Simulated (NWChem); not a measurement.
**CH5Si (SMILES [CH2][SiH3]): U-wB97X/6-311+G(d,p) (density fitting)**

Aim: the electronic atomisation energy of CH5Si at U-wB97X/6-311+G** (density fitting), from 4 runs. 

The results are computed with NWChem 7.3.0.

## Step 1: The system as given

CH5Si: 7 atoms, total charge 0, spin state doublet. SMILES: `[CH2][SiH3]`. The coordinates come from a PBE0-D4/def2-TZVP relaxation.

Bond lengths: C1–Si2 1.840 Å, C1–H3 1.085 Å, C1–H4 1.085 Å, Si2–H5 1.492 Å, Si2–H6 1.487 Å, Si2–H7 1.487 Å. Angles: C1–Si2–H5 111.3°, C1–Si2–H6 110.4°, C1–Si2–H7 110.3°, Si2–C1–H3 122.6°, Si2–C1–H4 122.6°, H5–Si2–H6 107.7°, H5–Si2–H7 107.7°, H6–Si2–H7 109.4°, H3–C1–H4 114.8°.

## Step 2: The energy at U-wB97X/6-311+G(d,p) (density fitting) (run 1)

run.nw reads:

```
start run
memory 2200 mb
charge 0
geometry noautosym nocenter noautoz
  C     -0.172600    -1.103000     0.047400
  Si     0.132300     0.709800    -0.029000
  H     -1.139000    -1.522200     0.308500
  H      0.588300    -1.834800    -0.203800
  H     -0.191200     1.256600    -1.379100
  H     -0.719700     1.420100     0.961800
  H      1.563100     1.005600     0.248500
end
basis spherical bse
  * library 6-311+G**
end
basis "cd basis" spherical
  * library "dgauss a2 dft coulomb fitting"
end
dft
  xc wb97x
  mult 2
  grid fine
  convergence energy 1e-08
  maxiter 100
  mulliken
  print low
end
task dft energy
```

Started as:

```sh
$ nwchem run.nw > run.out
```

Log:

```text
[...]
 d= 0,ls=0.0,diis     1   -330.5527251206 -3.87D+02  1.95D-03  9.63D-02     4.9
[...]
 d= 0,ls=0.0,diis    11   -330.5803558084 -1.38D-10  8.14D-08  8.86D-12    53.1
[...]
         Total DFT energy =     -330.580355808355
      One electron energy =     -566.511934140096
           Coulomb energy =      208.071063545870
    Exchange-Corr. energy =      -28.161420515559
 Nuclear repulsion energy =       56.021935301430
[...]
      Total Density - Mulliken Population Analysis
     ---------------------------------------------
    Atom       Charge   Shell Charges
 -----------   ------   -------------------------------------------------------
    1 C    6     6.54   1.11  0.88  0.61  0.74  1.45  0.65  1.10 -0.04  0.02  0.02
    2 Si  14    13.48   0.79  1.18  0.95  1.04  0.78  0.47  1.97  3.91  0.66  1.44  0.05  0.07  0.01  0.16
    3 H    1     0.82   0.27  0.46  0.07  0.03
    4 H    1     0.82   0.27  0.46  0.07  0.03
    5 H    1     1.11   0.24  0.58  0.28  0.01
    6 H    1     1.11   0.24  0.58  0.28  0.01
    7 H    1     1.11   0.24  0.58  0.28  0.01
[...]
      <S2> =      0.7543 (Exact =     0.7500)
[...]
```

It took 54 s on 1 thread of Intel Xeon Platinum 8375C at 2.90GHz (Ice Lake), shared host; peak memory 0.12 GiB.

## Step 3: The C atom, same level (run 2)

calc.nw reads:

```
start calc
title "C"
memory 2200 mb
charge 0

geometry noautosym nocenter noautoz
 C        0.000000       0.000000       0.000000
end

basis spherical bse
 * library 6-311+G**
end

basis "cd basis" spherical
 * library "dgauss a2 dft coulomb fitting"
end

dft
 xc wb97x
 mult 3
 grid fine
 convergence energy 1e-08
 iterations 100
 mulliken
 print low
end

task dft energy
```

Run the same way, it converges to -37.84417 Eh (log not shown).

Run 3 isn't shown in full; the table further down has it.

## Step 4: The Si atom, same level (run 4)

sp.nw reads:

```
start sp
title "Si energy"
memory total 2200 mb

geometry noautosym nocenter noautoz
   Si     0.000000     0.000000     0.000000
end

basis spherical bse
   * library 6-311+G**
end

basis "cd basis" spherical
   * library "dgauss a2 dft coulomb fitting"
end

dft
   xc wb97x
   mult 3
   grid fine
   convergence energy 1e-08
   maxiter 100
   mulliken
   noprint "final vectors analysis"
end

task dft energy
```

Started as:

```sh
$ nwchem sp.nw > sp.out
```

Log:

```text
[...]
          Wavefunction type:  spin polarized.
          No. of atoms     :     1
          No. of electrons :    14
[...]
          Charge           :     0
          Spin multiplicity:     3
[...]
          AO basis - number of functions:    30
[...]
              XC Information
              --------------
                       wb97x  Method XC Functional
                     Hartree-Fock (Exact) Exchange  1.000
                         wb97x Exchange Functional  1.000
                      wb97x Correlation Functional  1.000
[...]
 d= 0,ls=0.0,diis     1   -289.3760868062 -2.89D+02  9.27D-03  8.81D-02     0.5
[...]
 d= 0,ls=0.0,diis     8   -289.4153648886 -8.78D-10  6.53D-07  3.13D-11     3.0
[...]
         Total DFT energy =     -289.415364888625
      One electron energy =     -400.745395585899
           Coulomb energy =      132.140340770239
    Exchange-Corr. energy =      -20.810310072964
 Nuclear repulsion energy =        0.000000000000
[...]
      Total Density - Mulliken Population Analysis
     ---------------------------------------------
    Atom       Charge   Shell Charges
 -----------   ------   -------------------------------------------------------
    1 Si  14    14.00   0.79  1.18  0.96  1.03  0.99  1.07  1.95  3.92  0.41  1.24  0.47 -0.02  0.01  0.00
     --------------------------------------------
      Spin Density - Mulliken Population Analysis
     --------------------------------------------
    Atom       Charge   Shell Charges
 -----------   ------   -------------------------------------------------------
    1 Si  14     2.00   0.00 -0.00  0.00 -0.00  0.05 -0.03  0.03 -0.02  0.26  1.25  0.46 -0.01  0.01 -0.00
[...]
      <S2> =      2.0031 (Exact =     2.0000)
[...]
```

Run time: 3.6 s. Hardware: 1 thread of Intel Xeon Platinum 8375C at 2.90GHz (Ice Lake), shared host; peak memory 0.11 GiB.

## Step 5: All runs side by side

```
run  partner  energy (Eh)   ⟨S²⟩  wall time
  1     base  -330.580356  0.754       54 s
  2    atoms   -37.844169  2.005      1.5 s
  3    atoms    -0.501514  0.750     0.75 s
  4    atoms  -289.415365  2.003      3.6 s
```

## Step 6: What came out

Level: U-wB97X/6-311+G** (density fitting).

```
                     quantity          value
        Si atom: total energy  -289.41536 Eh
                Si atom: ⟨S²⟩          2.003
electronic atomisation energy      22.130 eV
```

Taking the molecule apart into free atoms costs 22.13 eV (510 kcal/mol), before zero-point energy and without spin-orbit coupling. All runs together took 60 s, the longest 54 s.
